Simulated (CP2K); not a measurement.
# SnO (tin(ii) oxide) at PM6

Aim: the vertical electron affinity of SnO (tin(ii) oxide) at PM6, from 2 runs. 

The calculation is run with CP2K 2026.2.

6 further runs of the same task are left out: 3 that didn't finish, 3 set aside as unsound or not needed.

## 1. The molecule

The species is SnO (2 atoms), meant as a singlet with charge 0. As SMILES, `[O]=[Sn]`. The coordinates come from a PBE0-D4/def2-TZVP relaxation.

Bond lengths: O1–Sn2 1.818 Å.

## 2. A single-point energy at PM6

The input, job.inp:

```
&GLOBAL
  PROJECT job
  RUN_TYPE ENERGY
  PRINT_LEVEL MEDIUM
&END

&FORCE_EVAL
  METHOD QS
  &DFT
    &QS
      METHOD PM6
      EPS_DEFAULT 1.0E-10
      &SE
        &COULOMB
          CUTOFF [angstrom] 50
          RC_RANGE [angstrom] 0
        &END
        &EXCHANGE
          CUTOFF [angstrom] 50
          RC_RANGE [angstrom] 0
        &END
      &END
    &END
    &POISSON
      PERIODIC NONE
      POISSON_SOLVER ANALYTIC
    &END
    &SCF
      SCF_GUESS ATOMIC
      EPS_SCF 1.0E-06
      MAX_SCF 80
      ADDED_MOS 2
      &DIAGONALIZATION
        ALGORITHM STANDARD
      &END
      &MIXING
        METHOD DIRECT_P_MIXING
        ALPHA 0.4
      &END
    &END
    &PRINT
      &MOMENTS
        PERIODIC F
        REFERENCE COM
        MAX_MOMENT 1
      &END
      &MO ON
        ENERGIES T
        OCCUPATION_NUMBERS T
        NDIGITS 6
        &EACH
          QS_SCF 0
        &END
        ADD_LAST NUMERIC
      &END
      &HIRSHFELD OFF
      &END
    &END
  &END
  &SUBSYS
    &CELL
      ABC 12 12 13.8
      PERIODIC NONE
    &END
    &COORD
      O      0.000000     0.000000    -0.007080
      Sn     0.000000     0.000000     1.810660
    &END
    &TOPOLOGY
      &CENTER_COORDINATES
      &END
    &END
  &END
&END
```

Run with:

```console
$ OMP_NUM_THREADS=1 cp2k.psmp -i job.inp > job.out 2>&1
```

The log of the run, cut to the lines that bear on the results:

```text
CP2K| version string:                                       CP2K version 2026.2
[...]
 GLOBAL| Method name                                                        CP2K
[...]
 GLOBAL| Run type                                                         ENERGY
[...]
                             - Atoms:                                          2
[...]
                             - Spherical basis functions:                      8
[...]
 Number of electrons:                                                         10
[...]
     1 P_Mix/Diag. 0.40E+00    0.0     0.97855459       -11.8866332030 -1.19E+01
[...]
    16 DIIS/Diag.  0.12E-06    0.0     0.00000023       -13.3715318678 -2.27E-12
  *** SCF run converged in    16 steps ***
  Core-core repulsion energy [eV]:                            152.90007431455325
  Core Hamiltonian energy [eV]:                              -617.20528033288554
  Two-electron integral energy [eV]:                          200.89463922593595
  Electronic energy [eV]:                                    -516.75796071991749
  Total energy [eV]:                                         -363.85788640536424
  Atomic reference energy [eV]:                               364.18024205779000
  Heat of formation [kcal/mol]:                                 7.43369853061767
[...]
 SE_DIPOLE| Moment [Debye]          0.00000000       0.00000000      -3.75887497
 SE_DIPOLE| Derivative [a.u.]       0.00000000       0.00000000       0.00000000
 ENERGY| Total FORCE_EVAL ( QS ) energy [hartree]            -13.371531867817760
[...]
```

It took 0.2 s on 1 thread of Arm Neoverse V2, shared host.

## 3. The doublet anion

The input, qs.inp:

```
&GLOBAL
  PROJECT_NAME qs
  RUN_TYPE ENERGY
  PRINT_LEVEL MEDIUM
&END GLOBAL

&FORCE_EVAL
  METHOD Quickstep
  &DFT
    CHARGE -1
    MULTIPLICITY 2
    SPIN_POLARIZED T
    &QS
      METHOD PM6
      EPS_DEFAULT 1.0E-10
      &SE
        &COULOMB
          CUTOFF [angstrom] 50
          RC_RANGE [angstrom] 0
        &END COULOMB
        &EXCHANGE
          CUTOFF [angstrom] 50
          RC_RANGE [angstrom] 0
        &END EXCHANGE
      &END SE
    &END QS
    &POISSON
      PERIODIC NONE
      POISSON_SOLVER ANALYTIC
    &END POISSON
    &SCF
      SCF_GUESS ATOMIC
      EPS_SCF 1.0E-06
      MAX_SCF 80
      ADDED_MOS 2
      &DIAGONALIZATION
        ALGORITHM STANDARD
      &END DIAGONALIZATION
      &MIXING
        METHOD DIRECT_P_MIXING
        ALPHA 0.4
      &END MIXING
    &END SCF
    &PRINT
      &MOMENTS
        PERIODIC F
        REFERENCE COM
        MAX_MOMENT 1
      &END MOMENTS
      &MO ON
        ENERGIES T
        OCCUPATION_NUMBERS T
        NDIGITS 6
        &EACH
          QS_SCF 0
        &END EACH
        ADD_LAST NUMERIC
      &END MO
      &HIRSHFELD OFF
      &END HIRSHFELD
    &END PRINT
  &END DFT
  &SUBSYS
    &CELL
      ABC 12 12 13.8
      PERIODIC NONE
    &END CELL
    &COORD
      O      0.000000     0.000000    -0.007080
      Sn     0.000000     0.000000     1.810660
    &END COORD
    &TOPOLOGY
      &CENTER_COORDINATES
      &END CENTER_COORDINATES
    &END TOPOLOGY
  &END SUBSYS
&END FORCE_EVAL
```

Run with:

```console
$ OMP_NUM_THREADS=1 cp2k.psmp qs.inp > qs.out
```

The log of the run, cut to the lines that bear on the results:

```text
CP2K| version string:                                       CP2K version 2026.2
[...]
 GLOBAL| Method name                                                        CP2K
[...]
 GLOBAL| Run type                                                         ENERGY
[...]
                             - Atoms:                                          2
[...]
                             - Spherical basis functions:                      8
[...]
 Number of electrons:                                                          6
[...]
     1 P_Mix/Diag. 0.40E+00    0.0     0.51493971       -12.1401929139 -1.21E+01
[...]
    20 DIIS/Diag.  0.53E-06    0.0     0.00000048       -13.3937031383 -4.87E-12
  *** SCF run converged in    20 steps ***
  Core-core repulsion energy [eV]:                            152.90007431455325
  Core Hamiltonian energy [eV]:                              -642.19091095983276
  Two-electron integral energy [eV]:                          249.65927857491926
  Electronic energy [eV]:                                    -517.36127167237316
  Total energy [eV]:                                         -364.46119735781986
  Atomic reference energy [eV]:                               364.18024205779000
  Heat of formation [kcal/mol]:                                -6.47898364829274
[...]
 SE_DIPOLE| Moment [Debye]          0.00000000      -0.00000000      -3.59210745
 SE_DIPOLE| Derivative [a.u.]       0.00000000       0.00000000       0.00000000
 ENERGY| Total FORCE_EVAL ( QS ) energy [hartree]            -13.393703138328512
[...]
```

Run time: 0.22 s. Hardware: 1 thread of Arm Neoverse V2, shared host.

## 4. Results

Level: PM6.

| quantity | value |
| --- | --- |
| singlet SnO: total energy | -13.37153 Eh |
| singlet SnO: dipole moment | 3.76 D |
| singlet SnO: HOMO energy | -9.62 eV |
| singlet SnO: LUMO energy | -0.57 eV |
| singlet SnO: HOMO–LUMO gap | 9.05 eV |
| singlet SnO: heat of formation | 7.4 kcal/mol |
| doublet anion: total energy | -13.39370 Eh |
| doublet anion: HOMO energy (highest over α and β) | -0.63 eV |
| doublet anion: LUMO energy (lowest over α and β) | 4.97 eV |
| doublet anion: heat of formation | -6.5 kcal/mol |
| vertical electron affinity (to the doublet anion) | 0.603 eV |

**Reading.** At fixed nuclei the extra electron is bound by 0.60 eV (58.2 kJ/mol). A minimal valence basis can't be trusted even for the sign of an electron affinity.
